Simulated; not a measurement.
Which YAML input does this script hand to the engine? (Python API)

`energy_c2h8bfsi.py`
```python
"""Single point of C2H8BFSi."""

import sys

import dft as az

SETTINGS = {
    "basis_set": "def2-SVP",
    "functional": "B3LYP",
}

geometry = (
    az.Crystal.molecule()
    .atom("C", [-1.3786, 1.2435, 0.3379])
    .atom("C", [0.0586, 0.9604, 0.3029])
    .atom("B", [0.3485, -0.1955, -0.7568])
    .atom("F", [0.1788, 0.0126, -2.1507])
    .atom("Si", [1.1482, -1.8869, -0.1652])
    .atom("H", [-1.6177, 2.1113, 1.0631])
    .atom("H", [-1.9893, 0.3958, 0.6265])
    .atom("H", [-1.727, 1.656, -0.6795])
    .atom("H", [0.6395, 1.8872, 0.0599])
    .atom("H", [0.3857, 0.651, 1.3434])
    .atom("H", [1.3308, -2.7664, -1.2828])
    .atom("H", [0.2515, -2.5068, 0.8302])
    .atom("H", [2.3914, -1.5969, 0.4858])
)

setup = (
    geometry.calculation()
    .basis(gaussian=SETTINGS["basis_set"])
    .functional(SETTINGS["functional"])
    .scf(lower_state_search="light")
)
try:
    rep = setup.run().report
except az.DftError as error:
    sys.exit(f"{type(error).__name__}: {error}")

print(f"E = {rep['free_energy_ev']:.6f} eV = {rep['free_energy_ev'] / 27.211386246:.7f} Ha")
print("converged:", rep["converged"], " doubts:", rep["published_state_doubts"] or "none")
```

```console
$ python energy_c2h8bfsi.py
E = -13470.105984 eV = -495.0172645 Ha
converged: True  doubts: none
```

`input.yaml`:
```yaml
crystal:
  periodic: [false, false, false]
  atoms:
    - { symbol: C, position_ang: [-1.3786, 1.2435, 0.3379] }
    - { symbol: C, position_ang: [0.0586, 0.9604, 0.3029] }
    - { symbol: B, position_ang: [0.3485, -0.1955, -0.7568] }
    - { symbol: F, position_ang: [0.1788, 0.0126, -2.1507] }
    - { symbol: Si, position_ang: [1.1482, -1.8869, -0.1652] }
    - { symbol: H, position_ang: [-1.6177, 2.1113, 1.0631] }
    - { symbol: H, position_ang: [-1.9893, 0.3958, 0.6265] }
    - { symbol: H, position_ang: [-1.727, 1.656, -0.6795] }
    - { symbol: H, position_ang: [0.6395, 1.8872, 0.0599] }
    - { symbol: H, position_ang: [0.3857, 0.651, 1.3434] }
    - { symbol: H, position_ang: [1.3308, -2.7664, -1.2828] }
    - { symbol: H, position_ang: [0.2515, -2.5068, 0.8302] }
    - { symbol: H, position_ang: [2.3914, -1.5969, 0.4858] }
basis:
  gaussian: { orbitals: def2-SVP }
hamiltonian:
  xc: b3lyp
scf:
  lower_state_search: light
```

Launched from the shell:
```console
$ dft run input.yaml --threads 1 --pin off --max-ram 4096MiB --backend cpu --events-out ev --progress --plain --runs-dir out
Engine: dft, aarch64-unknown-linux-gnu
Functional definition: B3LYP
  parameter a0 = 0.2
  parameter ax = 0.72
  parameter ac = 0.81
  exchange = (1 - a0 - ax)*slater_x + ax*b88_x + a0*exact_x
  correlation = (1 - ac)*vwn_rpa_c + ac*lyp_c
1278 factors; their error is unknown
mean field evaluation 1: about -13463.0847 eV, gradient 5.4e1 eV
mean field evaluation 2: about -13458.0150 eV, gradient 7.0e1 eV
mean field evaluation 4: about -13470.0718 eV, gradient 3.0e0 eV
mean field evaluation 8: about -13470.0878 eV, gradient 3.8e-2 eV
mean field evaluation 16: about -13470.1057 eV, gradient 1.5e-5 eV
mean field -13470.10572603 eV, -495.0172550661 hartree, gradient 1.5e-5 eV, S^2 0.000000; 0 other end points of the search recorded, 0 dependent functions left out
reference -13470.10598370 eV, -495.0172645351 hartree; 24, 24 occupied and 90, 90 virtual orbitals, 1278 factors
Total energy: -13470.10598370 eV, -495.0172645351 hartree
```

These settings explore the input space; basis and method may be short of convergence. The geometry is a force-field or estimated start, not a minimum of this method, and the basis set is short of its limit. b3lyp holds the VWN-RPA fit, as in Gaussian; the form of ORCA and Turbomole is b3lyp5. Run time: 4.1 s on 1 thread of Arm Neoverse V1, on a shared host, peak memory 0.26 GiB.

(A comment or docstring line of the script was reworded after the run, the code is as it ran; lines on the test bed's own set-up are left out of the output.)
